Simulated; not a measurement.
# GaAsN: the cost of one run

Method: DFT PBE+D3(BJ), scalar-relativistic, plane waves, PAW.

4 further runs of the same task are left out: 1 that didn't finish, 3 set aside as unsound or not needed.

### Step 1. The system as given

The structure is triclinic, space group P1 (No. 1). The conventional cell has a = 4.024 Å, b = 4.024 Å, c = 16.088 Å, α = 90.00°, β = 90.00°, γ = 120.00°. Ga (site symmetry 1) is surrounded by 1 N at 1.91 Å and 3 As at 2.40 Å. As (site symmetry 1) has 3 Ga at 2.40 Å as nearest neighbours. Around N (site symmetry 1) lie 1 Ga at 1.91 Å.

As a file:

```
Ga As N
1.0
     4.02415    0.00000    0.00000
    -2.01208    3.48502    0.00000
     0.00000    0.00000   16.08760
Ga As N
1 1 1
Cartesian
  0.0000 2.3233 4.5876
  2.0121 1.1617 4.0000
  -0.4471 3.0978 6.2773
```

This is the geometry of the first run shown, built on a cell relaxed beforehand with the same method.

### Step 2. Plan of the line

Atoms count from 1 in the order of the input.

N is moved over the surface cell; relaxed at each place: the height of the adsorbate's atoms; substrate rigid; the origin of the map has the adsorbate above Ga1.

First coordinate, position of N3 along the first surface vector, from above Ga1: 9 values from 0.000 to 0.889, periodic. Second coordinate, position of N3 along the second surface vector, from above Ga1: 9 values from 0.000 to 0.889, periodic.

Relaxed at each point: the height of the adsorbate's atoms; substrate rigid. Points are written as (first, second).

The two vectors of the plane (Å): (4.024, 0.000, 0.000); (-2.012, 3.485, 0.000).

### Step 3. The run at (0/9, 2/9) of the map's two axes

Input file input.yaml:

```yaml
crystal:
  lattice:
    - [4.0241507487, 0.0, 0.0]
    - [-2.0120753743, 3.485016777, 0.0]
    - [0.0, 0.0, 16.0876032423]
  atoms:
    - { symbol: Ga, position: [0.3333333333, 0.6666666667, 0.2851638727] }
    - { symbol: As, position: [0.6666666667, 0.3333333333, 0.248638653] }
    - { symbol: "N", position: [0.3333333333, 0.8888888889, 0.3901970636], spin: 3.0 }
basis:
  ecutwfc: 420
kpoints:
  mp_grid: { grid: [9, 9, 1] }
hamiltonian:
  xc: pbe
  pseudopotentials: { kind: paw, paw: { folder: soft_1 } }
  dispersion: d3bj
scf:
  occupations: { method: gaussian, width: 0.05 }
output:
  forces: true
  eigenvalues: true
  populations: true
magnetization:
  spin_polarized: true
relax:
  adjacent_minimum: "off"
  f_tol: 0.025
  max_steps: 16
  constraints: [{ sites: [0, 1] }, { sites: [2], fix: xy }]
efield:
  axis: 3
  dipole_correction: true
  ramp_width: 0.04
```

On the command line:

```console
dft run input.yaml --threads 1 --pin off --max-ram 3072MiB --backend cpu --events-out ev --progress --plain --runs-dir out
```

Q: Estimate wall time and peak memory on 1 thread of Arm Neoverse V2, shared host.

About 2.8 min, with a peak of 0.64 GiB.
